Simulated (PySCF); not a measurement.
# C2H3F4NSi: core binding energies at several levels of theory, part 2 of 4

PySCF 2.14.0. Atoms count from 0. The steps go on from the part before.

### Step 5. Core holes by ΔSCF: PBE0, X2C

What the job is given:

```
{"job": {"kind": "xps", "xc": "PBE0"}, "charge": 0, "multiplicity": 1}
F      3.186764     0.398813     0.599173
Si     1.821510    -0.122944    -0.095867
N      0.517108     0.676705     0.736474
C     -0.731838     0.654936     0.685985
C     -1.558233    -0.213452    -0.252221
F     -0.781249    -0.966212    -1.031806
F     -2.354210    -1.018641     0.447623
F     -2.321739     0.546608    -1.033280
H      1.765828    -1.591811     0.106283
H      1.851967     0.307124    -1.516095
H     -1.360285     1.288118     1.342070
```

Method: delta-SCF UKS PBE0, pcX-2 on the ionised atom, pcseg-1 elsewhere, spin-free X2C.

Output:

```text
ground state, core basis on atom 0 (F), 162 functions
  cycle   1  E = -821.74859491  |g| = 9.99e-01
  cycle   2  E = -821.46265656  |g| = 1.65e+00
  cycle   3  E = -821.92238690  |g| = 1.44e-01
  cycle   4  E = -821.92561149  |g| = 8.41e-02
  cycle   5  E = -821.92707728  |g| = 1.79e-02
  cycle   6  E = -821.92712918  |g| = 4.35e-03
  cycle   7  E = -821.92713192  |g| = 1.11e-03
  cycle   8  E = -821.92713272  |g| = 3.26e-04
  E(ground) = -821.92700781 Eh
hole in F 1s of atom 0
  cycle   1  E = -795.61296427  |g| = 2.60e+00
  cycle   2  E = -795.78232252  |g| = 1.96e+00
  cycle   3  E = -796.50307250  |g| = 2.11e-01
  cycle   4  E = -796.51120079  |g| = 7.28e-02
  cycle   5  E = -796.51384971  |g| = 1.55e-02
  cycle   6  E = -796.51393533  |g| = 7.00e-03
  cycle   7  E = -796.51395131  |g| = 1.84e-03
  cycle   8  E = -796.51395140  |g| = 1.00e-03
  cycle   9  E = -796.51395223  |g| = 2.41e-04
  E(ion) = -796.51416653 Eh   <S^2> = 0.7550   hole on atom = 1.000   binding energy = 691.519 eV
ground state, core basis on atom 1 (Si), 173 functions
  cycle   1  E = -821.95203846  |g| = 2.24e-01
  cycle   2  E = -821.95106911  |g| = 1.16e-01
  cycle   3  E = -821.95176669  |g| = 9.25e-02
  cycle   4  E = -821.95314673  |g| = 1.50e-02
  cycle   5  E = -821.95318689  |g| = 4.73e-03
  cycle   6  E = -821.95319095  |g| = 3.08e-04
  E(ground) = -821.95289227 Eh
hole in Si 1s of atom 1
  cycle   1  E = -753.03824353  |g| = 4.38e+00
  cycle   2  E = -753.41437355  |g| = 1.92e+00
  cycle   3  E = -753.86432635  |g| = 7.15e-01
  cycle   4  E = -754.06356661  |g| = 3.01e-01
  cycle   5  E = -754.09394588  |g| = 9.63e-02
  cycle   6  E = -754.09735623  |g| = 2.96e-02
  cycle   7  E = -754.09772217  |g| = 9.61e-03
  cycle   8  E = -754.09775971  |g| = 2.87e-03
  cycle   9  E = -754.09776329  |g| = 6.03e-04
  cycle  10  E = -754.09776405  |g| = 2.58e-04
  E(ion) = -754.09750692 Eh   <S^2> = 0.7518   hole on atom = 1.000   binding energy = 1846.439 eV
hole in Si 2p of atom 1
  cycle   1  E = -817.65539692  |g| = 1.22e+00
  cycle   2  E = -817.66907182  |g| = 9.65e-01
  cycle   3  E = -817.93123695  |g| = 3.00e-01
  cycle   4  E = -817.96789293  |g| = 8.30e-02
  cycle   5  E = -817.96968110  |g| = 3.86e-02
  cycle   6  E = -817.97025241  |g| = 1.22e-02
  cycle   7  E = -817.97031970  |g| = 3.07e-03
  cycle   8  E = -817.97032438  |g| = 8.10e-04
  cycle   9  E = -817.97032451  |g| = 3.70e-04
  E(ion) = -817.97006215 Eh   <S^2> = 0.7527   hole on atom = 1.003   binding energy = 108.378 eV
  2p3/2 = 108.214 eV   2p1/2 = 108.833 eV
ground state, core basis on atom 2 (N), 162 functions
  cycle   1  E = -821.88937443  |g| = 7.71e-02
  cycle   2  E = -821.88911362  |g| = 4.70e-02
  cycle   3  E = -821.88913823  |g| = 4.58e-02
  cycle   4  E = -821.88955993  |g| = 6.04e-03
  cycle   5  E = -821.88956684  |g| = 1.11e-03
  cycle   6  E = -821.88956707  |g| = 1.05e-04
  E(ground) = -821.88912270 Eh
hole in N 1s of atom 2
  cycle   1  E = -806.29800262  |g| = 1.87e+00
  cycle   2  E = -805.73948781  |g| = 2.02e+00
  cycle   3  E = -806.94443435  |g| = 4.12e-01
  cycle   4  E = -806.99263305  |g| = 1.92e-01
  cycle   5  E = -807.00595760  |g| = 4.80e-02
  cycle   6  E = -807.00674298  |g| = 1.37e-02
  cycle   7  E = -807.00683165  |g| = 4.12e-03
  cycle   8  E = -807.00685677  |g| = 2.40e-03
  cycle   9  E = -807.00686583  |g| = 1.19e-03
  cycle  10  E = -807.00686904  |g| = 8.16e-04
  cycle  11  E = -807.00687019  |g| = 1.79e-04
  E(ion) = -807.00630122 Eh   <S^2> = 0.7735   hole on atom = 1.000   binding energy = 404.982 eV
ground state, core basis on atom 3 (C), 162 functions
  cycle   1  E = -821.87871896  |g| = 7.36e-02
  cycle   2  E = -821.87743720  |g| = 8.99e-02
  cycle   3  E = -821.87899169  |g| = 2.90e-02
  cycle   4  E = -821.87917633  |g| = 2.63e-03
  cycle   5  E = -821.87917801  |g| = 5.43e-04
  cycle   6  E = -821.87917765  |g| = 8.55e-05
  E(ground) = -821.87878494 Eh
hole in C 1s of atom 3
  cycle   1  E = -810.55226267  |g| = 1.51e+00
  cycle   2  E = -809.03995300  |g| = 2.11e+00
  cycle   3  E = -810.93474926  |g| = 5.82e-01
  cycle   4  E = -811.06075876  |g| = 3.49e-01
  cycle   5  E = -811.10215237  |g| = 1.40e-01
  cycle   6  E = -811.11000760  |g| = 3.48e-02
  cycle   7  E = -811.11053634  |g| = 9.90e-03
  cycle   8  E = -811.11063278  |g| = 4.17e-03
  cycle   9  E = -811.11067784  |g| = 2.80e-03
  cycle  10  E = -811.11070697  |g| = 2.25e-03
  cycle  11  E = -811.11071518  |g| = 5.83e-04
  cycle  12  E = -811.11071524  |g| = 1.19e-04
  E(ion) = -811.11023894 Eh   <S^2> = 0.7931   hole on atom = 1.000   binding energy = 293.027 eV
ground state, core basis on atom 4 (C), 162 functions
  cycle   1  E = -821.88730501  |g| = 6.83e-02
  cycle   2  E = -821.88721958  |g| = 4.45e-02
  cycle   3  E = -821.88749337  |g| = 2.13e-02
  cycle   4  E = -821.88756580  |g| = 3.89e-03
  cycle   5  E = -821.88756609  |g| = 7.87e-04
  cycle   6  E = -821.88756700  |g| = 2.17e-04
  E(ground) = -821.88744222 Eh
hole in C 1s of atom 4
  cycle   1  E = -810.39408480  |g| = 1.51e+00
  cycle   2  E = -802.08596204  |g| = 4.08e+00
  cycle   3  E = -810.64213706  |g| = 8.27e-01
  cycle   4  E = -810.83866605  |g| = 4.89e-01
  cycle   5  E = -810.91627694  |g| = 1.32e-01
  cycle   6  E = -810.92028501  |g| = 8.77e-02
  cycle   7  E = -810.92349289  |g| = 1.00e-02
  cycle   8  E = -810.92353237  |g| = 4.07e-03
  cycle   9  E = -810.92354343  |g| = 1.53e-03
  cycle  10  E = -810.92354485  |g| = 7.74e-04
  cycle  11  E = -810.92354663  |g| = 3.84e-04
  E(ion) = -810.92328673 Eh   <S^2> = 0.7660   hole on atom = 1.000   binding energy = 298.350 eV
ground state, core basis on atom 5 (F), 162 functions
  cycle   1  E = -821.92450932  |g| = 1.13e-01
  cycle   2  E = -821.92426566  |g| = 5.76e-02
  cycle   3  E = -821.92437464  |g| = 5.02e-02
  cycle   4  E = -821.92473958  |g| = 7.30e-03
  cycle   5  E = -821.92475181  |g| = 9.87e-04
  cycle   6  E = -821.92475192  |g| = 2.30e-04
  E(ground) = -821.92370761 Eh
hole in F 1s of atom 5
  cycle   1  E = -795.53075374  |g| = 2.60e+00
  cycle   2  E = -795.49332778  |g| = 2.10e+00
  cycle   3  E = -796.36169352  |g| = 4.39e-01
  cycle   4  E = -796.38736182  |g| = 3.25e-01
  cycle   5  E = -796.42284570  |g| = 5.20e-02
  cycle   6  E = -796.42368066  |g| = 3.00e-02
  cycle   7  E = -796.42405355  |g| = 5.09e-03
  cycle   8  E = -796.42406486  |g| = 1.22e-03
  cycle   9  E = -796.42406532  |g| = 2.42e-04
  E(ion) = -796.42300281 Eh   <S^2> = 0.7555   hole on atom = 1.000   binding energy = 693.910 eV
```

It took 1.7 min on 1 thread of Arm Neoverse N1, shared host; peak memory 0.68 GiB.

The holes in one table. −ε is the ground-state orbital energy:

| hole | stands for | environment | ΔSCF (eV; 2p as the shell's mean) | −ε (eV) | ⟨S²⟩ |
| --- | --- | --- | --- | --- | --- |
| F1s on F0 | F0 | fluorine bonded to Si | 691.52 | 674.3 | 0.755 |
| Si1s on Si1 | Si1 | silicon bonded to F, N, 2 H | 1846.44 | 1808.2 | 0.752 |
| Si2p on Si1 | Si1 | silicon bonded to F, N, 2 H | 108.42 | 101.0 | 0.753 |
| N1s on N2 | N2 | imine nitrogen | 404.98 | 392.4 | 0.773 |
| C1s on C3 | C3 | C=N carbon | 293.03 | 281.2 | 0.793 |
| C1s on C4 | C4 | CF3 carbon | 298.35 | 285.8 | 0.766 |
| F1s on F5 | F5, F6, F7 | fluorine of a CF3 group | 693.91 | 676.4 | 0.755 |

Each hole run stands for the others of its class of like atoms.

With the spin-orbit splitting: Si1 2p3/2 108.21, 2p1/2 108.83 eV. The table gives each 2p level as the mean over the whole 2p shell (two parts 2p3/2, one part 2p1/2), which differs a little from the single hole in the log.

### Step 6. X-ray photoelectron lines: PBE, X2C

Settings changed since step 5:

```diff
@@ -1,2 +1,2 @@
-{"job": {"kind": "xps", "xc": "PBE0"}, "charge": 0, "multiplicity": 1}
+{"job": {"kind": "xps", "xc": "PBE"}, "charge": 0, "multiplicity": 1}
 F      3.186764     0.398813     0.599173
```

With the program's defaults for keys left out, this is: delta-SCF UKS PBE, pcX-2 on the ionised atom, pcseg-1 elsewhere, spin-free X2C.

Output:

```text
ground state, core basis on atom 0 (F), 162 functions
  cycle   1  E = -821.73586237  |g| = 1.01e+00
  cycle   2  E = -821.01028369  |g| = 2.28e+00
  cycle   3  E = -821.89488547  |g| = 2.63e-01
  cycle   4  E = -821.90692964  |g| = 1.38e-01
  cycle   5  E = -821.91063370  |g| = 5.87e-02
  cycle   6  E = -821.91123577  |g| = 9.05e-03
  cycle   7  E = -821.91125200  |g| = 3.40e-03
  cycle   8  E = -821.91125475  |g| = 7.34e-04
  cycle   9  E = -821.91125515  |g| = 1.60e-04
  E(ground) = -821.91116149 Eh
hole in F 1s of atom 0
  cycle   1  E = -795.60256538  |g| = 2.62e+00
  cycle   2  E = -795.20243452  |g| = 2.40e+00
  cycle   3  E = -796.40914397  |g| = 4.76e-01
  cycle   4  E = -796.38377719  |g| = 4.83e-01
  cycle   5  E = -796.50076294  |g| = 1.29e-01
  cycle   6  E = -796.50527402  |g| = 7.99e-02
  cycle   7  E = -796.50832414  |g| = 1.86e-02
  cycle   8  E = -796.50844940  |g| = 4.69e-03
  cycle   9  E = -796.50845717  |g| = 1.25e-03
  cycle  10  E = -796.50845828  |g| = 3.44e-04
  E(ion) = -796.50881616 Eh   <S^2> = 0.7541   hole on atom = 1.000   binding energy = 691.233 eV
ground state, core basis on atom 1 (Si), 173 functions
  cycle   1  E = -821.93667719  |g| = 2.79e-01
  cycle   2  E = -821.93407739  |g| = 1.52e-01
  cycle   3  E = -821.93160642  |g| = 1.86e-01
  cycle   4  E = -821.93742240  |g| = 4.69e-02
  cycle   5  E = -821.93784151  |g| = 1.43e-02
  cycle   6  E = -821.93788238  |g| = 1.42e-03
  cycle   7  E = -821.93788359  |g| = 4.40e-04
  E(ground) = -821.93761716 Eh
hole in Si 1s of atom 1
  cycle   1  E = -753.06101630  |g| = 4.42e+00
  cycle   2  E = -752.56831715  |g| = 2.53e+00
  cycle   3  E = -752.81025188  |g| = 1.49e+00
  cycle   4  E = -753.98138921  |g| = 5.29e-01
  cycle   5  E = -754.10180516  |g| = 2.72e-01
  cycle   6  E = -754.12488939  |g| = 1.28e-01
  cycle   7  E = -754.13002318  |g| = 5.38e-02
  cycle   8  E = -754.13128222  |g| = 1.84e-02
  cycle   9  E = -754.13141412  |g| = 3.59e-03
  cycle  10  E = -754.13141970  |g| = 9.91e-04
  cycle  11  E = -754.13141986  |g| = 5.69e-04
  cycle  12  E = -754.13141865  |g| = 7.53e-05
  E(ion) = -754.13120419 Eh   <S^2> = 0.7514   hole on atom = 1.000   binding energy = 1845.106 eV
hole in Si 2p of atom 1
  cycle   1  E = -817.65389714  |g| = 1.23e+00
  cycle   2  E = -817.21636085  |g| = 1.41e+00
  cycle   3  E = -817.84250468  |g| = 5.04e-01
  cycle   4  E = -817.96146353  |g| = 1.73e-01
  cycle   5  E = -817.96741968  |g| = 1.17e-01
  cycle   6  E = -817.97217854  |g| = 4.65e-02
  cycle   7  E = -817.97318720  |g| = 1.23e-02
  cycle   8  E = -817.97324562  |g| = 2.84e-03
  cycle   9  E = -817.97324910  |g| = 1.29e-03
  cycle  10  E = -817.97325046  |g| = 4.41e-04
  E(ion) = -817.97302496 Eh   <S^2> = 0.7517   hole on atom = 1.002   binding energy = 107.882 eV
  2p3/2 = 107.721 eV   2p1/2 = 108.348 eV
ground state, core basis on atom 2 (N), 162 functions
  cycle   1  E = -821.87344558  |g| = 9.76e-02
  cycle   2  E = -821.87191868  |g| = 9.33e-02
  cycle   3  E = -821.87198199  |g| = 9.21e-02
  cycle   4  E = -821.87373624  |g| = 1.97e-02
  cycle   5  E = -821.87380956  |g| = 3.66e-03
  cycle   6  E = -821.87381159  |g| = 3.82e-04
  E(ground) = -821.87331688 Eh
hole in N 1s of atom 2
  cycle   1  E = -806.29819901  |g| = 1.89e+00
  cycle   2  E = -803.70221490  |g| = 2.74e+00
  cycle   3  E = -806.54573019  |g| = 1.00e+00
  cycle   4  E = -806.92326077  |g| = 4.89e-01
  cycle   5  E = -806.99419347  |g| = 1.89e-01
  cycle   6  E = -807.00678819  |g| = 5.39e-02
  cycle   7  E = -807.00771528  |g| = 1.63e-02
  cycle   8  E = -807.00781311  |g| = 5.16e-03
  cycle   9  E = -807.00782256  |g| = 2.06e-03
  cycle  10  E = -807.00782598  |g| = 8.12e-04
  cycle  11  E = -807.00782599  |g| = 2.31e-04
  E(ion) = -807.00716304 Eh   <S^2> = 0.7664   hole on atom = 1.000   binding energy = 404.529 eV
ground state, core basis on atom 3 (C), 162 functions
  cycle   1  E = -821.86275927  |g| = 8.99e-02
  cycle   2  E = -821.85801935  |g| = 1.55e-01
  cycle   3  E = -821.86276732  |g| = 5.24e-02
  cycle   4  E = -821.86338961  |g| = 7.83e-03
  cycle   5  E = -821.86339843  |g| = 1.69e-03
  cycle   6  E = -821.86340147  |g| = 3.34e-04
  E(ground) = -821.86297372 Eh
hole in C 1s of atom 3
  cycle   1  E = -810.55772970  |g| = 1.52e+00
  cycle   2  E = -807.96364629  |g| = 2.61e+00
  cycle   3  E = -810.73847900  |g| = 9.04e-01
  cycle   4  E = -810.93972677  |g| = 6.58e-01
  cycle   5  E = -811.07992491  |g| = 2.88e-01
  cycle   6  E = -811.11415904  |g| = 1.01e-01
  cycle   7  E = -811.11861075  |g| = 2.49e-02
  cycle   8  E = -811.11893933  |g| = 1.10e-02
  cycle   9  E = -811.11900561  |g| = 3.86e-03
  cycle  10  E = -811.11901073  |g| = 1.12e-03
  cycle  11  E = -811.11901377  |g| = 6.31e-04
  cycle  12  E = -811.11901117  |g| = 4.60e-04
  E(ion) = -811.11848779 Eh   <S^2> = 0.7771   hole on atom = 1.000   binding energy = 292.372 eV
ground state, core basis on atom 4 (C), 162 functions
  cycle   1  E = -821.87056576  |g| = 8.41e-02
  cycle   2  E = -821.86994205  |g| = 7.47e-02
  cycle   3  E = -821.87063365  |g| = 4.06e-02
  cycle   4  E = -821.87085937  |g| = 1.73e-02
  cycle   5  E = -821.87092262  |g| = 4.13e-03
  cycle   6  E = -821.87092456  |g| = 5.32e-04
  cycle   7  E = -821.87092581  |g| = 1.48e-04
  E(ground) = -821.87077458 Eh
hole in C 1s of atom 4
  cycle   1  E = -810.40598850  |g| = 1.52e+00
  cycle   2  E = -793.69471455  |g| = 5.24e+00
  cycle   3  E = -810.27411598  |g| = 1.34e+00
  cycle   4  E = -810.75262459  |g| = 7.25e-01
  cycle   5  E = -810.89958255  |g| = 3.21e-01
  cycle   6  E = -810.92829131  |g| = 1.55e-01
  cycle   7  E = -810.93939695  |g| = 2.81e-02
  cycle   8  E = -810.93960781  |g| = 1.77e-02
  cycle   9  E = -810.93972742  |g| = 2.98e-03
  cycle  10  E = -810.93973062  |g| = 1.50e-03
  cycle  11  E = -810.93973056  |g| = 4.97e-04
  E(ion) = -810.93940399 Eh   <S^2> = 0.7624   hole on atom = 1.000   binding energy = 297.458 eV
ground state, core basis on atom 5 (F), 162 functions
  cycle   1  E = -821.90856996  |g| = 1.41e-01
  cycle   2  E = -821.90752801  |g| = 9.71e-02
  cycle   3  E = -821.90752783  |g| = 9.47e-02
  cycle   4  E = -821.90880352  |g| = 2.35e-02
  cycle   5  E = -821.90892663  |g| = 2.01e-03
  cycle   6  E = -821.90892838  |g| = 1.08e-03
  cycle   7  E = -821.90892739  |g| = 1.18e-04
  E(ground) = -821.90761630 Eh
hole in F 1s of atom 5
  cycle   1  E = -795.52646295  |g| = 2.61e+00
  cycle   2  E = -793.84282009  |g| = 2.84e+00
  cycle   3  E = -795.59319576  |g| = 1.33e+00
  cycle   4  E = -796.19536162  |g| = 7.27e-01
  cycle   5  E = -796.35516490  |g| = 3.83e-01
  cycle   6  E = -796.41898919  |g| = 1.21e-01
  cycle   7  E = -796.42392303  |g| = 3.88e-02
  cycle   8  E = -796.42441968  |g| = 8.35e-03
  cycle   9  E = -796.42444830  |g| = 3.11e-03
  cycle  10  E = -796.42445206  |g| = 5.98e-04
  cycle  11  E = -796.42445327  |g| = 3.68e-04
  E(ion) = -796.42312337 Eh   <S^2> = 0.7545   hole on atom = 1.000   binding energy = 693.468 eV
```

It took 47 s on 1 thread of Arm Neoverse N1, shared host; peak memory 0.69 GiB.

Binding energies by hole, beside the orbital energy of the ground state; the difference holds orbital relaxation and, for a density functional, its self-interaction error:

| hole | stands for | environment | ΔSCF (eV; 2p as the shell's mean) | −ε (eV) | ⟨S²⟩ |
| --- | --- | --- | --- | --- | --- |
| F1s on F0 | F0 | fluorine bonded to Si | 691.23 | 660.3 | 0.754 |
| Si1s on Si1 | Si1 | silicon bonded to F, N, 2 H | 1845.11 | 1784.9 | 0.751 |
| Si2p on Si1 | Si1 | silicon bonded to F, N, 2 H | 107.93 | 95.4 | 0.752 |
| N1s on N2 | N2 | imine nitrogen | 404.53 | 381.4 | 0.766 |
| C1s on C3 | C3 | C=N carbon | 292.37 | 271.8 | 0.777 |
| C1s on C4 | C4 | CF3 carbon | 297.46 | 276.1 | 0.762 |
| F1s on F5 | F5, F6, F7 | fluorine of a CF3 group | 693.47 | 662.3 | 0.754 |

Each hole run stands for the others of its class of like atoms.

With the spin-orbit splitting: Si1 2p3/2 107.72, 2p1/2 108.35 eV. The table gives each 2p level as the mean over the whole 2p shell (two parts 2p3/2, one part 2p1/2), which differs a little from the single hole in the log.

(Continued in part 3 of 4.)
